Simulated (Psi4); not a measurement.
# SnH3 (SMILES [SnH3]): UCCSD/def2-TZVPD (core potential, sweep point 4)

What is the vertical ionisation energy of SnH3 at UCCSD/def2-TZVPD (core potential, sweep point 4)? 

The results are computed with Psi4 1.11.

### 1 The system as given

SnH3: 4 atoms, total charge 0, spin state doublet. SMILES: `[SnH3]`. Geometry: relaxed at PBE0-D4/def2-TZVP.

Bond lengths: Sn1–H2 1.715 Å, Sn1–H3 1.715 Å, Sn1–H4 1.715 Å. Angles: H2–Sn1–H3 109.6°, H2–Sn1–H4 109.6°, H3–Sn1–H4 109.6°.

### 2 A single-point energy at UCCSD/def2-TZVPD (core potential, sweep point 4)

h3sn.in

```
memory 1600 mb

molecule mol {
  0 2
  Sn     0.280200    -0.211600    -0.271700
  H      1.055200     0.011000     1.241700
  H     -1.125000    -1.172200    -0.064000
  H     -0.154900     1.312500    -0.926300
  symmetry c1
}

set globals {
  basis           def2-TZVPD
  reference       uhf
  puream          true
  scf_type        pk
  num_frozen_docc 4
  maxiter         150
}

result, w = energy("ccsd", return_wfn=True)
```

Started as:

```sh
psi4 -n 1 h3sn.in h3sn.out
```

h3sn.out:

```text
[...]
    !!!  WARNING: ECP capability is in beta. Please check occupations closely.  !!!
[...]
  Running in c1 symmetry.
[...]
  Nuclear repulsion =   20.933398960836097
[...]
  Multiplicity = 2
[...]
  Nalpha       = 13
  Nbeta        = 12
[...]
    Number of basis functions: 83
[...]
   @UHF iter   1:  -214.97856797791940   -1.42114e+00   4.86592e-03 ADIIS/DIIS
[...]
   @UHF iter  12:  -215.04821692376507   -5.51381e-12   6.09544e-09 DIIS
[...]
   @S^2 Observed:                7.543215814E-01
[...]
    Orbital Energies [Eh]
    ---------------------
    Alpha Occupied:
       1A     -5.863072     2A     -4.055620     3A     -4.048523
       4A     -4.048523     5A     -1.319662     6A     -1.319661
       7A     -1.319021     8A     -1.313235     9A     -1.313235
      10A     -0.675880    11A     -0.452271    12A     -0.452267
      13A     -0.316784
    Alpha Virtual:
      14A      0.058585    15A      0.087724    16A      0.087725
      17A      0.103113    18A      0.114136    19A      0.114136
      20A      0.129342    21A      0.129343    22A      0.143775
      23A      0.191573    24A      0.214879    25A      0.214881
[...]
  @UHF Final Energy:  -215.04821692376507
   => Energetics <=
    Nuclear Repulsion Energy =             20.9333989608360973
    One-Electron Energy =                -419.3853739716938662
    Two-Electron Energy =                 183.4037580870927115
    Total Energy =                       -215.0482169237650680
  UHF NO Occupations:
  HONO-2 :   11  A 1.9997234
  HONO-1 :   12  A 1.9985745
[...]
 Multipole Moments:
 ------------------------------------------------------------------------------------
     Multipole            Electronic (a.u.)      Nuclear  (a.u.)        Total (a.u.)
 ------------------------------------------------------------------------------------
 L = 1.  Multiply by 2.5417464519 to convert [e a0] to [Debye]
 Dipole X            :          1.6889041           -1.6005023            0.0884018
 Dipole Y            :         -1.2463082            1.1810334           -0.0652748
 Dipole Z            :         -1.6908051            1.6023052           -0.0884998
 Magnitude           :                                                    0.1410953
[...]
      * MP2 total energy                      = -215.362975967667495
[...]
      * CCSD total energy                     = -215.377905434773140
[...]
```

Wall time 30 s (1 thread of Intel Xeon Platinum 8488C (Sapphire Rapids), shared host); peak memory 0.6 GiB.

### 3 The singlet cation, same level

calc.inp

```
memory 1600 mb

molecule system {
  1 1
  Sn     0.280200    -0.211600    -0.271700
  H      1.055200     0.011000     1.241700
  H     -1.125000    -1.172200    -0.064000
  H     -0.154900     1.312500    -0.926300
  symmetry c1
}

set basis def2-TZVPD
set puream true
set scf_type pk
set num_frozen_docc 4

result = energy('ccsd')
```

Started as:

```sh
psi4 calc.inp calc.out -n 1
```

calc.out:

```text
[...]
    !!!  WARNING: ECP capability is in beta. Please check occupations closely.  !!!
[...]
  Running in c1 symmetry.
[...]
  Nuclear repulsion =   20.933398960836097
[...]
  Multiplicity = 1
[...]
  Nalpha       = 12
  Nbeta        = 12
[...]
    Number of basis functions: 83
[...]
   @RHF iter   1:  -214.72085220230761   -1.16343e+00   4.02045e-03 ADIIS/DIIS
[...]
   @RHF iter  10:  -214.75452519411937   -9.32232e-12   5.28029e-09 DIIS
[...]
    Orbital Energies [Eh]
    ---------------------
    Doubly Occupied:
       1A     -6.150657     2A     -4.347091     3A     -4.334689
       4A     -4.334689     5A     -1.612158     6A     -1.608645
       7A     -1.608644     8A     -1.595281     9A     -1.595280
      10A     -0.900639    11A     -0.683259    12A     -0.683254
[...]
  @RHF Final Energy:  -214.75452519411937
   => Energetics <=
    Nuclear Repulsion Energy =             20.9333989608360973
    One-Electron Energy =                -412.4672776137745132
    Two-Electron Energy =                 176.7793534588190596
    Total Energy =                       -214.7545251941193669
[...]
 Multipole Moments:
 ------------------------------------------------------------------------------------
     Multipole            Electronic (a.u.)      Nuclear  (a.u.)        Total (a.u.)
 ------------------------------------------------------------------------------------
 L = 1.  Multiply by 2.5417464519 to convert [e a0] to [Debye]
 Dipole X            :          1.9286845           -1.6005023            0.3281822
 Dipole Y            :         -1.4231977            1.1810334           -0.2421643
 Dipole Z            :         -1.9308602            1.6023052           -0.3285550
 Magnitude           :                                                    0.5237322
[...]
      * MP2 total energy                      = -215.056788960505060
[...]
      * CCSD total energy                     = -215.072425730891695
[...]
```

It took 13 s on 1 thread of Intel Xeon Platinum 8488C (Sapphire Rapids), shared host; peak memory 0.62 GiB.

### 4 Outcome

At UCCSD/def2-TZVPD (core potential, sweep point 4), 4 core orbitals frozen:

| quantity | value |
| --- | --- |
| doublet SnH3: total energy | -215.37791 Eh |
| doublet SnH3: HOMO energy (Hartree–Fock orbitals) (highest over α and β) | -8.62 eV |
| doublet SnH3: LUMO energy (Hartree–Fock orbitals) (lowest over α and β) | 0.32 eV |
| doublet SnH3: correlation energy (4 core orbitals frozen) | -329.7 mEh |
| doublet SnH3: ⟨S²⟩ of the reference determinant | 0.754 |
| doublet SnH3: T1 diagnostic | 0.022 |
| singlet cation: total energy | -215.07243 Eh |
| singlet cation: HOMO energy (Hartree–Fock orbitals) | -18.59 eV |
| singlet cation: LUMO energy (Hartree–Fock orbitals) | -7.38 eV |
| singlet cation: HOMO–LUMO gap (Hartree–Fock orbitals) | 11.21 eV |
| singlet cation: correlation energy (4 core orbitals frozen) | -317.9 mEh |
| singlet cation: T1 diagnostic | 0.015 |
| vertical ionisation energy (to the singlet cation) | 8.313 eV |

In words: Removing an electron at fixed nuclei costs 8.31 eV (802 kJ/mol). Only the singlet of the ionised species was computed; a triplet could lie lower.
